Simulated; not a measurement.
# AlGeH4NO: vertical energies of changing the electron count from a Python script

What does it cost to change the electron count of AlGeH4NO? Aim: vertical energies of changing the electron count, for AlGeH4NO, run from a script.

All numbers are computed with an electronic-structure code, driven from Python. Level of theory: B3LYP+D3(BJ)/def2-SVPD.

## (1) Starting point

Bond lengths: N1–Al2 1.843 Å, Al2–O3 1.799 Å, Al2–Ge4 2.409 Å, O3–Ge4 1.746 Å, N1–H5 1.054 Å, N1–H6 1.073 Å, Ge4–H7 1.520 Å, Ge4–H8 1.563 Å. Angles: N1–Al2–O3 150.7°, N1–Al2–Ge4 144.2°, O3–Al2–Ge4 46.3°, Al2–N1–H5 110.3°, Al2–N1–H6 110.4°, H5–N1–H6 102.0°, Al2–O3–Ge4 85.6°, Al2–Ge4–O3 48.1°, Al2–Ge4–H7 120.2°, Al2–Ge4–H8 118.7°, O3–Ge4–H7 114.5°, O3–Ge4–H8 108.1°, H7–Ge4–H8 120.8°.

No structure file is read: the coordinates are typed or built in the script.

## (2) The script

Input file ip_algeh4no.py:

```python
'''Vertical ionisation energy and electron affinity of AlGeH4NO.'''

import dft as az
from ase import Atoms


def energy(molecule, charge=0, unpaired=0):
    calc = (
        molecule.calculation()
        .basis(gaussian='def2-SVPD')
        .functional('B3LYP', dispersion='d3bj')
    )
    if charge:
        calc = calc.charge(charge)
    if unpaired:
        calc = calc.spin('collinear', total=unpaired)
    report = calc.run().report
    if report['published_state_doubts']:
        print('  doubts:', report['published_state_doubts'])
    return report['free_energy_ev']


def main() -> None:
    atoms = Atoms(['N', 'Al', 'O', 'Ge', 'H', 'H', 'H', 'H'], positions=[
        [-1.0748, 1.9002, -0.1897],
        [0.208, 0.5855, -0.0365],
        [1.2939, -0.4381, 0.9676],
        [0.5603, -1.7906, 0.1413],
        [-0.6362, 2.8537, -0.0893],
        [-1.4569, 1.934, -1.1921],
        [1.4771, -2.5026, -0.8404],
        [-0.2792, -2.5993, 1.1833],
    ])
    algeh4no = az.Crystal.molecule_from_ase(atoms)

    # delta-SCF style differences, no relaxation
    parent = energy(algeh4no, 0, 0)
    cation = energy(algeh4no, 1, 1)
    print(f'E(N)   = {parent:.5f} eV')
    print(f'E(N-1) = {cation:.5f} eV  (1 unpaired)')
    print(f'vertical ionisation energy {cation - parent:.3f} eV')
    anion = energy(algeh4no, -1, 1)
    print(f'E(N+1) = {anion:.5f} eV  (1 unpaired)')
    print(f'vertical electron affinity {parent - anion:.3f} eV' + ('' if anion < parent else ' (unbound in this basis)'))
    print(f'fundamental gap IP - EA = {cation + anion - 2 * parent:.3f} eV')


if __name__ == '__main__':
    main()
```

## (3) The input behind the calls

The package turns the script's settings into the engine's input (first run):

```yaml
crystal:
  periodic: [false, false, false]
  atoms:
    - { symbol: "N", position_ang: [-1.0748, 1.9002, -0.1897] }
    - { symbol: Al, position_ang: [0.208, 0.5855, -0.0365] }
    - { symbol: O, position_ang: [1.2939, -0.4381, 0.9676] }
    - { symbol: Ge, position_ang: [0.5603, -1.7906, 0.1413] }
    - { symbol: H, position_ang: [-0.6362, 2.8537, -0.0893] }
    - { symbol: H, position_ang: [-1.4569, 1.934, -1.1921] }
    - { symbol: H, position_ang: [1.4771, -2.5026, -0.8404] }
    - { symbol: H, position_ang: [-0.2792, -2.5993, 1.1833] }
basis:
  gaussian:
    orbitals: def2-SVPD
hamiltonian:
  xc: b3lyp
  dispersion: d3bj
```

## (4) Launch

Command:

```console
> python ip_algeh4no.py
```

Log:

```text
E(N)   = -66708.33693 eV
E(N-1) = -66700.77854 eV  (1 unpaired)
vertical ionisation energy 7.558 eV
E(N+1) = -66709.09182 eV  (1 unpaired)
vertical electron affinity 0.755 eV
fundamental gap IP - EA = 6.804 eV
```

Wall time 28 s (1 thread of Arm Neoverse V2, shared host); peak memory 0.53 GiB.

## (5) What changed from run to run

The engine's inputs for the other runs:

Run 2, against run 1:

```diff
@@ -17,0 +18,4 @@
+magnetization:
+  spin_polarized: true
+  initial_magnetization: 1.0
+total_charge: 1.0
```

Run 3, against run 1:

```diff
@@ -17,0 +18,4 @@
+magnetization:
+  spin_polarized: true
+  initial_magnetization: 1.0
+total_charge: -1.0
```

Lines on the test bed's own set-up are left out of the output.

## (6) The engine's runs

One row for each of the 3 runs:

```
run               system  unpaired or total moment  energy (eV)  <S²>  SCF cycles  CPU time (s)
  1             AlGeH4NO                   not set  -66708.3369  0.00          18           5.1
  2  AlGeH4NO, charge +1                         1  -66700.7785  0.75          22            11
  3  AlGeH4NO, charge -1                         1  -66709.0918  0.76          23            11
```

Totals carry meaning only in balanced differences at one level of theory.

## (7) Summary of results

```
                  quantity     value
vertical ionisation energy  7.558 eV
vertical electron affinity  0.755 eV
             runs compared         3
```

**Reading.** The ionisation energy is a difference of two total energies at the neutral geometry. The anion lies below the neutral molecule at this geometry. At this unrelaxed geometry removing an electron costs 7.56 eV and adding one releases 0.75 eV. Notes:
- The geometry is a force-field or estimated start, not a minimum of this method, and the basis set is short of its limit. All parts are taken at fixed geometry, without zero-point energy. At an unrelaxed start these energies can be a whole eV from those at the minimum, and a small affinity can change sign.
- b3lyp holds the VWN-RPA fit, as in Gaussian; the form of ORCA and Turbomole is b3lyp5.
